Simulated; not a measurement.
Born–Oppenheimer molecular dynamics of a periodic cell of 28 atoms, Al5HO8 (host Al5HO8, host structure P6_3mc). It starts from an unrelaxed structure (largest force component 0.10 eV/Å).

All numbers below come from DFT PBE-D3(BJ), scalar-relativistic, plane waves, PAW. Settings: accuracy low, cutoff 420 eV, k mesh 2x2x1, fermi-dirac smearing 0.05 eV, no spin polarisation.

- ensemble: NVE (velocity Verlet)
- time step: 3 fs
- steps asked: 100
- starting velocities drawn for: 1000 K
- seed: 485708

First frame:

```xyz
28
Lattice="5.6715 0.0000 0.0000 -2.8357 4.9116 0.0000 0.0000 0.0000 8.9131" Properties=species:S:1:pos:R:3
Al 0.000 1.628 3.250
Al 1.426 4.098 3.250
Al -1.426 4.098 3.250
Al 1.410 0.814 7.707
Al 2.836 3.284 7.707
Al 4.262 0.814 7.707
Al 2.836 1.637 1.416
Al 0.000 3.274 5.873
Al 0.000 3.274 0.422
Al 2.836 1.637 4.879
H 0.000 0.000 0.834
H 0.000 0.000 5.290
O 0.000 0.000 8.757
O 0.000 0.000 4.301
O 2.836 0.142 0.001
O 4.130 2.385 0.001
O 1.541 2.385 0.001
O -1.295 2.527 4.458
O 0.000 4.769 4.458
O 1.295 2.527 4.458
O 1.410 0.814 2.337
O 4.261 0.814 2.337
O 2.836 3.283 2.337
O 0.000 1.628 6.794
O -1.425 4.097 6.794
O 1.425 4.097 6.794
O 0.000 3.274 2.268
O 2.836 1.637 6.725
```

What does the run give?

No converged result was reached.

- steps done: 40
- time covered: 120 fs
- mean temperature over the second half: 1506754 K
- spread of the potential energy over the second half: 3775.5 meV per atom
- mean potential energy of the second half above the start: 3918.8 meV per atom

The conserved energy changed by up to 830000 meV per atom, so the integration failed: the time step of 3 fs is too long for the fastest motions that this run met, and the later frames carry no physical meaning.

What happens to the structure?

Mean squared displacements from the first frame to the last, about the centre of mass: Al 7.22 Å², H 184608.65 Å², O 27.13 Å². This is one draw of velocities; another would differ in detail.

How do temperature and energy run in time?


| time (fs) | T (K) | potential energy less start (eV) | conserved less start (meV/atom) |
| --- | --- | --- | --- |
| 0.0 | 1000 | 0.000 | 0.00 |
| 3.0 | 947 | 0.443 | 9.21 |
| 6.0 | 802 | 1.495 | 28.73 |
| 9.0 | 623 | 2.178 | 30.79 |
| 12.0 | 420 | 2.482 | 16.35 |
| 15.0 | 402 | 3.286 | 42.77 |
| 18.0 | 577 | 4.042 | 91.59 |
| 21.0 | 476 | 4.058 | 79.67 |
| 24.0 | 633 | 3.206 | 68.73 |
| 27.0 | 2873 | 6.490 | 465.23 |
| 30.0 | 91969 | 19.400 | 12031.61 |
| 33.0 | 340994 | 27.793 | 43370.64 |
| 36.0 | 387856 | 26.883 | 49179.22 |
| 39.0 | 321133 | 22.457 | 40704.60 |
| 42.0 | 317286 | 21.286 | 40183.19 |
| 45.0 | 312478 | 22.461 | 39625.93 |
| 48.0 | 304694 | 28.479 | 38870.61 |
| 51.0 | 383844 | 35.642 | 48991.97 |
| 54.0 | 517455 | 37.326 | 65705.93 |
| 57.0 | 538047 | 40.544 | 68387.42 |
| 60.0 | 530049 | 40.831 | 67400.85 |
| 63.0 | 527964 | 40.443 | 67127.01 |
| 66.0 | 504190 | 42.509 | 64237.56 |
| 69.0 | 558033 | 48.778 | 71172.63 |
| 72.0 | 640920 | 40.569 | 81210.83 |
| 75.0 | 842397 | 76.618 | 107611.05 |
| 78.0 | 1535154 | 45.017 | 192830.21 |
| 81.0 | 1476885 | 95.500 | 187370.26 |
| 84.0 | 1437759 | 66.107 | 181443.66 |
| 87.0 | 1349170 | 82.737 | 170995.56 |
| 90.0 | 1181177 | 98.916 | 150634.14 |
| 93.0 | 1128207 | 72.229 | 143078.68 |
| 96.0 | 1202086 | 88.325 | 152862.11 |
| 99.0 | 1280688 | 88.455 | 162664.05 |
| 102.0 | 1382799 | 105.766 | 176009.76 |
| 105.0 | 1503626 | 114.217 | 191371.85 |
| 108.0 | 1646217 | 127.461 | 209617.89 |
| 111.0 | 1788990 | 116.292 | 227014.70 |
| 114.0 | 1969500 | 122.707 | 249743.31 |
| 117.0 | 2662440 | 257.858 | 340940.59 |
| 120.0 | 6493585 | 532.892 | 828290.86 |

The run took 6.6 min on 1 CPU thread of a shared host.
